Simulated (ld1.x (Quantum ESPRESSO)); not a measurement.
**Pseudopotential generation for holmium: TM, PBEsol**

Do these settings give a usable potential? It is generated, then checked for transferability, scattering, ghosts and hardness.

Method: ld1.x (Quantum ESPRESSO) 7.5, PBEsol, scalar-relativistic.

## Step 1: The atom and the settings

The settings as typed:

* element: holmium (Ho, Z = 67)
* type: norm-conserving Troullier–Martins (Kleinman–Bylander form)
* frozen core: [Xe]
* valence charge: 13
* reference configuration: 4f11 5d0 6s2 6p0
* partial waves: 6s (bound): rc 3.50 bohr; 5d (bound, empty): rc 2.75 bohr; 4f (bound): rc 0.75 bohr; 6p (bound, empty): rc 4.05 bohr
* local potential: the p channel
* core correction: not asked for

The outer shells as boxes (Hund's rule for the drawing; the calculation is spin-unpolarised):

```
[Xe] core
4f [↑↓][↑↓][↑↓][↑↓][↑ ][↑ ][↑ ]
5d [  ][  ][  ][  ][  ]
6s [↑↓]
6p [  ][  ][  ]
```

An earlier all-electron run gives the scale for the radii.

All-electron outer shells of the reference configuration (PBEsol, scalar-relativistic, ld1.x):

| shell | level (eV) | outermost node (bohr) | outermost maximum (bohr) |
| --- | --- | --- | --- |
| 5s | -50.42 | 0.61 | 1.13 |
| 5p | -25.90 | 0.66 | 1.29 |
| 6s | -3.81 | 1.54 | 3.43 |
| 4f | -3.19 | – | 0.53 |
| 6p | -1.13 | 1.90 | 4.75 |
| 5d | -1.06 | 0.75 | 2.11 |

## Step 2: Generation

The input, Ho.in:

```
 &input
   title='Ho', zed=67., rel=1, dft='PBESOL', iswitch=3,
   config='[Xe] 4f11 5d0 6s2 6p0',
   nld=4, rlderiv=4.40, eminld=-2.0, emaxld=5.0, deld=0.02
 /
 &inputp
   pseudotype=2, tm=.true., lloc=1,
   nlcc=.false.,
   file_pseudopw='Ho.UPF', file_wfcaegen='ae.wfc', file_wfcncgen='nc.wfc', file_beta='beta', file_chi='chi'
 /
4
6S  1  0   2.00   0.00  3.50  3.50  0.0
5D  3  2   0.00   0.00  2.75  2.75  0.0
4F  4  3  11.00   0.00  0.75  0.75  0.0
6P  2  1   0.00   0.00  4.05  4.05  0.0
 &test
   configts(1)='4f11 5d0 6s2 6p0'
 /
```

Command:

```console
$ ld1.x < Ho.in > Ho.out
```

What the program wrote to Ho.out (without the banner and most projector matrices):

```text
     Program LD1 v.7.5
     --------------------------- All-electron run ----------------------------

     Ho
     scalar relativistic calculation

     atomic number is 67.00
     dft =PBESOL   lsd =0 sic =0 latt =0  beta=0.20 tr2=1.0E-14
     Exchange-correlation= PBESOL
                           (   1   4  10   8   0   0   0)
     mesh =1265 r(mesh) =  99.01857 a.u. xmin = -7.00 dx = 0.01250
     1 Ry =  13.60569312 eV, c = 137.03599908

     n l     nl                  e(Ry)          e(Ha)          e(eV)
     1 0     1S 1( 2.00)     -4077.6071     -2038.8036    -55478.6712
     2 0     2S 1( 2.00)      -682.0641      -341.0320     -9279.9548
     2 1     2P 1( 6.00)      -604.2869      -302.1434     -8221.7421
     3 0     3S 1( 2.00)      -152.3181       -76.1590     -2072.3932
     3 1     3P 1( 6.00)      -128.5556       -64.2778     -1749.0882
     4 0     4S 1( 2.00)       -30.0656       -15.0328      -409.0635
     4 1     4P 1( 6.00)       -22.2458       -11.1229      -302.6697
     3 2     3D 1(10.00)       -98.4044       -49.2022     -1338.8605
     5 0     5S 1( 2.00)        -3.7056        -1.8528       -50.4178
     5 1     5P 1( 6.00)        -1.9033        -0.9517       -25.8962
     4 2     4D 1(10.00)       -11.6885        -5.8443      -159.0303
     4 3     4F 1(11.00)        -0.2342        -0.1171        -3.1868
     5 2     5D 1( 0.00)        -0.0778        -0.0389        -1.0587
     6 0     6S 1( 2.00)        -0.2797        -0.1399        -3.8059
     6 1     6P 1( 0.00)        -0.0828        -0.0414        -1.1269

     final scf error:  9.6E-15 reached in  30 iterations

     Etot =  -25224.498643 Ry,  -12612.249321 Ha, -343196.787715 eV

     Ekin =   27281.050654 Ry,   13640.525327 Ha,  371177.603276 eV
     Encl =  -61828.697018 Ry,  -30914.348509 Ha, -841222.277822 eV
     Eh   =    9855.420429 Ry,    4927.710215 Ha,  134089.825957 eV
     Exc  =    -532.272708 Ry,    -266.136354 Ha,   -7241.939126 eV

     normalization and overlap integrals

     s(1S/1S) =  1.000000  <r> =   0.0207  <r2> =    0.0006  r(max) =   0.0132
     s(2S/2S) =  1.000000  <r> =   0.0881  <r2> =    0.0092  r(max) =   0.0749
     s(2P/2P) =  1.000000  <r> =   0.0781  <r2> =    0.0074  r(max) =   0.0605
     s(3S/3S) =  1.000000  <r> =   0.2299  <r2> =    0.0604  r(max) =   0.2113
     s(3P/3P) =  1.000000  <r> =   0.2289  <r2> =    0.0607  r(max) =   0.2086
     s(4S/4S) =  1.000000  <r> =   0.5189  <r2> =    0.3040  r(max) =   0.4821
     s(4P/4P) =  1.000000  <r> =   0.5503  <r2> =    0.3446  r(max) =   0.5068
     s(3D/3D) =  1.000000  <r> =   0.2079  <r2> =    0.0507  r(max) =   0.1687
     s(5S/5S) =  1.000000  <r> =   1.2765  <r2> =    1.8369  r(max) =   1.1278
     s(5P/5P) =  1.000000  <r> =   1.5214  <r2> =    2.6431  r(max) =   1.2941
     s(4D/4D) =  1.000000  <r> =   0.5966  <r2> =    0.4134  r(max) =   0.5261
     s(4F/4F) =  1.000001  <r> =   0.8560  <r2> =    1.0308  r(max) =   0.5261
     s(5D/5D) =  1.000000  <r> =   3.5465  <r2> =   16.4025  r(max) =   2.1071
     s(6S/6S) =  1.000000  <r> =   4.0473  <r2> =   18.6789  r(max) =   3.4308
     s(6P/6P) =  1.000000  <r> =   5.8534  <r2> =   39.7455  r(max) =   4.7484

     ------------------------ End of All-electron run ------------------------

     --------------------- Generating NC pseudopotential ---------------------

      Generating local pot.: lloc=1, matching radius rcloc =   4.0500

      Wfc   6S  rcut= 3.474  Using Troullier-Martins method

      Wfc   5D  rcut= 2.774  Using Troullier-Martins method

      Wfc   4F  rcut= 0.756  Using Troullier-Martins method

     ------------------- End of pseudopotential generation -------------------

     [... the all-electron block is printed once more ...]


     Computing logarithmic derivative in   4.37793
     Message from routine run_pseudo:
     Warning: convergence not achieved
     Computing logarithmic derivative in   4.37793
     Computing the partial wave expansion
     R is outside the sphere for l=    0 j= 0.00
       no projector for channel:   1
     R is outside the sphere for l=    2 j= 0.00
     R is outside the sphere for l=    3 j= 0.00

     ---------------------- Testing the pseudopotential ----------------------

     Ho
     scalar relativistic calculation

     atomic number is 67.00   valence charge is 13.00
     dft =PBESOL   lsd =0 sic =0 latt =0  beta=0.20 tr2=1.0E-14
     mesh =1265 r(mesh) =  99.01857 xmin = -7.00 dx = 0.01250

     n l     nl             e AE (Ry)        e PS (Ry)    De AE-PS (Ry)
     4 3     4F   1(11.00)       -0.23422       -0.23391       -0.00031
     3 2     5D   1( 0.00)       -0.07781       -0.07784        0.00003
     1 0     6S   1( 2.00)       -0.27972       -0.27974        0.00002
     2 1     6P   1( 0.00)       -0.08283       -0.08284        0.00001

     eps = 6.0E-10  iter =201

     Etot =  -25224.498643 Ry,  -12612.249321 Ha, -343196.787715 eV
     Etotps =  -144.135500 Ry,     -72.067750 Ha,   -1961.063386 eV

     Ekin =     450.111412 Ry,     225.055706 Ha,    6124.077738 eV
     Encl =    -265.914910 Ry,    -132.957455 Ha,   -3617.956657 eV
     Ehrt =     147.530171 Ry,      73.765086 Ha,    2007.250239 eV
     Ecxc =     -21.251607 Ry,     -10.625803 Ha,    -289.142843 eV
     Epseu=    -454.610567 Ry,    -227.305283 Ha,   -6185.291864 eV

     ---------------------- End of pseudopotential test ----------------------
```

It took 4.5 s on 1 thread of Neoverse-V1, shared host. (Generation and the later configuration tests together.)

Partial waves on a coarse radial grid (AE all-electron, PS pseudo):

```
r (bohr)    5d AE   5d PS    6p AE   6p PS
   0.202   0.0672  0.0036  -0.0539  0.0013
   0.405  -0.1927  0.0270   0.0975  0.0052
   0.607  -0.1284  0.0816   0.0276  0.0118
   0.810   0.0605  0.1663  -0.0955  0.0211
   1.012   0.2332  0.2667  -0.1643  0.0333
   1.215   0.3598  0.3642  -0.1739  0.0487
   1.418   0.4425  0.4423  -0.1424  0.0673
   1.620   0.4915  0.4936  -0.0884  0.0891
   1.822   0.5171  0.5203  -0.0243  0.1144
   2.025   0.5269  0.5291   0.0424  0.1430
   2.228   0.5262  0.5271   0.1067  0.1747
   2.430   0.5190  0.5192   0.1660  0.2086
   2.632   0.5081  0.5081   0.2196  0.2440
   2.835   0.4949  0.4949   0.2675  0.2799
   3.037   0.4807  0.4807   0.3091  0.3146
   3.240   0.4657  0.4657   0.3450  0.3470
   3.442   0.4503  0.4503   0.3752  0.3756
   3.645   0.4344  0.4344   0.4000  0.4001
   3.847   0.4183  0.4183   0.4196  0.4196
   4.050   0.4020  0.4020   0.4345  0.4345
   4.252   0.3856  0.3856   0.4450  0.4450
   4.455   0.3690  0.3690   0.4515  0.4515
   4.658   0.3525  0.3525   0.4543  0.4543
   4.860   0.3361  0.3361   0.4540  0.4540
   5.062   0.3199  0.3199   0.4508  0.4508
   5.265   0.3040  0.3040   0.4452  0.4452
```

## Step 3: Testing the new file in other configurations

The input, Ho.test.in:

```
 &input
   title='Ho', zed=67., rel=1, dft='PBESOL', iswitch=2,
   config='[Xe] 4f11 5d0 6s2 6p0'
 /
 &test
   file_pseudo='Ho.UPF', nconf=8,
   configts(1)='4f11 5d0 6s2 6p0',
   configts(2)='4f11 5d0 6s1 6p0',
   configts(3)='4f11 5d0 6s0 6p0',
   configts(4)='4f10 5d0 6s0 6p0',
   configts(5)='4f10 5d0 6s2 6p0',
   configts(6)='4f10 5d1 6s1 6p0',
   configts(7)='4f12 5d0 6s0 6p0',
   configts(8)='4f11 5d1 6s1 6p0'
 /
```

Command:

```console
$ ld1.x < Ho.test.in > Ho.test.out
```

Ho.test.out, the pseudopotential blocks, each with the warnings that came before it:

```text
     Warning: convergence not achieved
     ---------------------- Testing the pseudopotential ----------------------

     Ho
     scalar relativistic calculation

     atomic number is 67.00   valence charge is 13.00
     dft =PBESOL   lsd =0 sic =0 latt =0  beta=0.20 tr2=1.0E-14
     mesh =1265 r(mesh) =  99.01857 xmin = -7.00 dx = 0.01250

     n l     nl             e AE (Ry)        e PS (Ry)    De AE-PS (Ry)
     4 3     4F   1(11.00)       -0.23422       -0.23391       -0.00031
     3 2     5D   1( 0.00)       -0.07781       -0.07784        0.00003
     1 0     6S   1( 2.00)       -0.27972       -0.27974        0.00002
     2 1     6P   1( 0.00)       -0.08283       -0.08284        0.00001

     eps = 7.7E-10  iter =201

     Etot =  -25224.498643 Ry,  -12612.249321 Ha, -343196.787714 eV
     Etotps =  -144.135500 Ry,     -72.067750 Ha,   -1961.063382 eV

     Ekin =     450.111411 Ry,     225.055706 Ha,    6124.077731 eV
     Encl =    -265.914909 Ry,    -132.957455 Ha,   -3617.956653 eV
     Ehrt =     147.530171 Ry,      73.765086 Ha,    2007.250235 eV
     Ecxc =     -21.251607 Ry,     -10.625803 Ha,    -289.142842 eV
     Epseu=    -454.610566 Ry,    -227.305283 Ha,   -6185.291854 eV

     ---------------------- End of pseudopotential test ----------------------

     Warning: convergence not achieved
     Warning: n=4, l=3 expected 0 nodes, found 1
     ---------------------- Testing the pseudopotential ----------------------

     Ho
     [...]
     n l     nl             e AE (Ry)        e PS (Ry)    De AE-PS (Ry)
     4 3     4F   1(11.00)       -0.71335       -0.70908       -0.00427
     3 2     5D   1( 0.00)       -0.49837       -0.49486       -0.00350
     1 0     6S   1( 1.00)       -0.65706       -0.65591       -0.00114
     2 1     6P   1( 0.00)       -0.39781       -0.39864        0.00082

     eps = 9.4E-10  iter =201

     Etot =  -25224.033918 Ry,  -12612.016959 Ha, -343190.464806 eV
     Etotps =  -143.670716 Ry,     -71.835358 Ha,   -1954.739670 eV
     dEtot_ae =       0.464725 Ry
     dEtot_ps =       0.464784 Ry,   Delta E=      -0.000059 Ry

     [...]
     ---------------------- End of pseudopotential test ----------------------

     BEWARE! Errors in PS-KS equations
     ---------------------- Testing the pseudopotential ----------------------

     Ho
     [...]
     n l     nl             e AE (Ry)        e PS (Ry)    De AE-PS (Ry)
     4 3     4F   1(11.00)       -1.27202       -1.26336       -0.00865  !
     3 2     5D   1( 0.00)       -0.98869       -0.96055       -0.02814  !
     1 0     6S   1( 0.00)       -1.06666       -1.03337       -0.03329  !
     2 1     6P   1( 0.00)       -0.73905       -0.71261       -0.02644  !

     eps = 2.8E-15  iter =  7

     Etot =  -25223.174249 Ry,  -12611.587125 Ha, -343178.768425 eV
     Etotps =  -142.823660 Ry,     -71.411830 Ha,   -1943.214887 eV
     dEtot_ae =       1.324393 Ry
     dEtot_ps =       1.311840 Ry,   Delta E=       0.012553 Ry

     [...]
     ---------------------- End of pseudopotential test ----------------------

     ---------------------- Testing the pseudopotential ----------------------

     Ho
     [...]
     n l     nl             e AE (Ry)        e PS (Ry)    De AE-PS (Ry)
     4 3     4F   1(10.00)       -2.58273       -2.95470        0.37197  !
     3 2     5D   1( 0.00)       -1.82868       -1.82967        0.00098
     1 0     6S   1( 0.00)       -1.70456       -1.71508        0.01052  !
     2 1     6P   1( 0.00)       -1.27998       -1.24347       -0.03651  !

     eps = 2.9E-15  iter =  7

     Etot =  -25221.263076 Ry,  -12610.631538 Ha, -343152.765586 eV
     Etotps =  -140.740857 Ry,     -70.370428 Ha,   -1914.876909 eV
     dEtot_ae =       3.235567 Ry
     dEtot_ps =       3.394643 Ry,   Delta E=      -0.159076 Ry

     [...]
     ---------------------- End of pseudopotential test ----------------------

     Warning: convergence not achieved
     ---------------------- Testing the pseudopotential ----------------------

     Ho
     [...]
     n l     nl             e AE (Ry)        e PS (Ry)    De AE-PS (Ry)
     4 3     4F   1(10.00)       -1.33774       -1.63867        0.30093  !
     3 2     5D   1( 0.00)       -0.71119       -0.72603        0.01483  !
     1 0     6S   1( 2.00)       -0.77930       -0.77967        0.00037
     2 1     6P   1( 0.00)       -0.47476       -0.46119       -0.01357  !

     eps = 3.0E-10  iter =201

     Etot =  -25223.734983 Ry,  -12611.867492 Ha, -343186.397598 eV
     Etotps =  -143.226577 Ry,     -71.613288 Ha,   -1948.696850 eV
     dEtot_ae =       0.763659 Ry
     dEtot_ps =       0.908923 Ry,   Delta E=      -0.145264 Ry

     [...]
     ---------------------- End of pseudopotential test ----------------------

     Warning: convergence not achieved
     ---------------------- Testing the pseudopotential ----------------------

     Ho
     [...]
     n l     nl             e AE (Ry)        e PS (Ry)    De AE-PS (Ry)
     4 3     4F   1(10.00)       -1.17010       -1.46399        0.29389  !
     3 2     5D   1( 1.00)       -0.60483       -0.63831        0.03348  !
     1 0     6S   1( 1.00)       -0.71186       -0.71714        0.00528  !
     2 1     6P   1( 0.00)       -0.42841       -0.42037       -0.00804  !

     eps = 3.4E-10  iter =201

     Etot =  -25223.646809 Ry,  -12611.823405 Ha, -343185.197930 eV
     Etotps =  -143.160315 Ry,     -71.580158 Ha,   -1947.795319 eV
     dEtot_ae =       0.851833 Ry
     dEtot_ps =       0.975185 Ry,   Delta E=      -0.123351 Ry

     [...]
     ---------------------- End of pseudopotential test ----------------------

     BEWARE! Errors in PS-KS equations
     Warning: n=1, l=0 expected 0 nodes, found 5
     Warning: n=2, l=1 expected 0 nodes, found 2
     Warning: n=3, l=2 expected 0 nodes, found 3
     ---------------------- Testing the pseudopotential ----------------------

     Ho
     [...]
     n l     nl             e AE (Ry)        e PS (Ry)    De AE-PS (Ry)
     4 3     4F   1(12.00)       -0.26634       -0.02397       -0.24237  !
     3 2     5D   1( 0.00)       -0.33514       -0.33514        0.00000
     1 0     6S   1( 0.00)       -0.54230       -0.54230        0.00000
     2 1     6P   1( 0.00)       -0.31873       -0.31873        0.00000

     eps = 2.4E-28  iter =  7

     Etot =  -25223.909842 Ry,  -12611.954921 Ha, -343188.776670 eV
     Etotps =    -0.287643 Ry,      -0.143822 Ha,      -3.913588 eV
     dEtot_ae =       0.588801 Ry
     dEtot_ps =     143.847857 Ry,   Delta E=    -143.259056 Ry

     [...]
     ---------------------- End of pseudopotential test ----------------------

     Warning: convergence not achieved
     ---------------------- Testing the pseudopotential ----------------------

     Ho
     [...]
     n l     nl             e AE (Ry)        e PS (Ry)    De AE-PS (Ry)
     4 3     4F   1(11.00)       -0.18936       -0.17297       -0.01639  !
     3 2     5D   1( 1.00)       -0.06125       -0.06176        0.00050
     1 0     6S   1( 1.00)       -0.26897       -0.26882       -0.00015
     2 1     6P   1( 0.00)       -0.08431       -0.08463        0.00032

     eps = 2.5E-10  iter =201

     Etot =  -25224.293331 Ry,  -12612.146665 Ha, -343193.994301 eV
     Etotps =  -143.930411 Ry,     -71.965205 Ha,   -1958.272999 eV
     dEtot_ae =       0.205312 Ry
     dEtot_ps =       0.205089 Ry,   Delta E=       0.000223 Ry

     [...]
     ---------------------- End of pseudopotential test ----------------------
```

2 tests gave no usable energy difference (4f11 5d0 6s0 6p0; 4f12 5d0 6s0 6p0).

Excitation and ionisation energies from 4f11 5d0 6s2 6p0, with the error of the potential. A star marks tests that logged a warning.

```tsv
valence configuration	charge	ΔE all-electron (eV)	error AE − PS (meV)
4f11 5d0 6s1 6p0 *	+1	6.323	-0.8
4f10 5d0 6s0 6p0	+3	44.022	-2164
4f10 5d0 6s2 6p0 *	+1	10.390	-1976
4f10 5d1 6s1 6p0 *	+1	11.590	-1678
4f11 5d1 6s1 6p0 *	0	2.793	+3.0
```

## Step 4: Does it scatter like the atom?

Taken from the files of the generation run. The phase is arctan(r·u′/u) with u = r·R, unwrapped, with energies in Ry. A pole is an energy at which the radial function vanishes at the test radius. The pseudo phase is shifted by a multiple of π to meet the all-electron one at the reference energy. Levels narrower than the energy grid can be missing from the poles. The last column is the largest difference on the grid between −1 and +1 Ry.

| channel | radius (bohr) | reference (Ry) | poles AE | poles PS | window around the reference with phases within 0.05 rad (Ry) | largest difference near zero (rad) |
| --- | --- | --- | --- | --- | --- | --- |
| s | 4.38 | -0.28 | 0.21, 3.12 | 0.20, 1.71, 4.44 | below 0.7 | 0.176 |
| p | 4.38 | -0.08 | -1.90, 0.83, 3.98 | 0.77, 3.00 | -1.9 to 1.2 | 0.024 |
| d | 4.38 | -0.08 | 0.11, 2.08 | 0.12, 2.73 | below 0.4 | 0.735 |
| f | 4.38 | -0.23 | -0.23, 1.61, 4.11 | -0.23, 2.26 | below 0.2 | 0.849 |

Phases (rad) along the scan:

| E (Ry) | f AE | f PS | d AE | d PS |
| --- | --- | --- | --- | --- |
| -2.00 | 1.421 | 1.421 | 1.407 | 1.407 |
| -1.52 | 1.403 | 1.404 | 1.382 | 1.383 |
| -1.04 | 1.377 | 1.379 | 1.339 | 1.341 |
| -0.56 | 1.333 | 1.337 | 1.234 | 1.239 |
| -0.08 | -1.882 | -1.865 | -0.731 | -0.732 |
| 0.40 | -2.172 | -2.065 | -1.834 | -1.788 |
| 0.88 | -4.029 | -3.180 | -3.034 | -2.299 |
| 1.36 | -4.619 | -4.412 | -4.479 | -4.175 |
| 1.84 | -4.779 | -4.629 | -4.664 | -4.551 |
| 2.32 | -4.982 | -4.721 | -4.752 | -4.660 |
| 2.80 | -6.942 | -4.795 | -4.842 | -4.720 |
| 3.28 | -7.694 | -4.902 | -5.062 | -4.771 |
| 3.76 | -7.808 | -5.328 | -7.072 | -4.833 |
| 4.24 | -7.870 | -7.422 | -7.673 | -4.958 |
| 4.72 | -7.929 | -7.710 | -7.779 | -5.703 |

## Step 5: Plane-wave convergence, by spherical Bessel functions

A separate test, outside the generator: the pseudo-atom's Hamiltonian at the reference potential is diagonalised in spherical Bessel functions j_l(qr) that vanish at 20 bohr, with q² up to the cutoff.

Even at 400 Ry an occupied level stays 33 mRy from its reference, so no cutoffs are read. The ghost test is not conclusive.

## Step 6: Outcome

| quantity | value |
| --- | --- |
| cutoffs | not determined |
| bound ghosts | not determined |
| largest test error (AE − PS) | -2164 meV, for 4f10 5d0 6s0 6p0 (2 tests unsolved) |
| largest phase difference near zero energy, channels read | 0.849 rad |

**Reading.** By total energies transferability is poor: the largest error is 2164 meV on 44.0 eV, for 4f10 5d0 6s0 6p0. Of the tests 2 gave no usable energy difference, which is a warning in itself. Even at 400 Ry an occupied level stays 33 mRy from its reference, so no cutoffs are read. Ghosts could not be judged. Of the channels read, f scatters worst near zero energy, by up to 0.85 rad. The pseudo curves have a pole with no partner nearby in the atom's: s at 1.71 Ry. At positive energy that is a spurious or a displaced resonance. These are tests on the free atom; a crystal test is still owed.
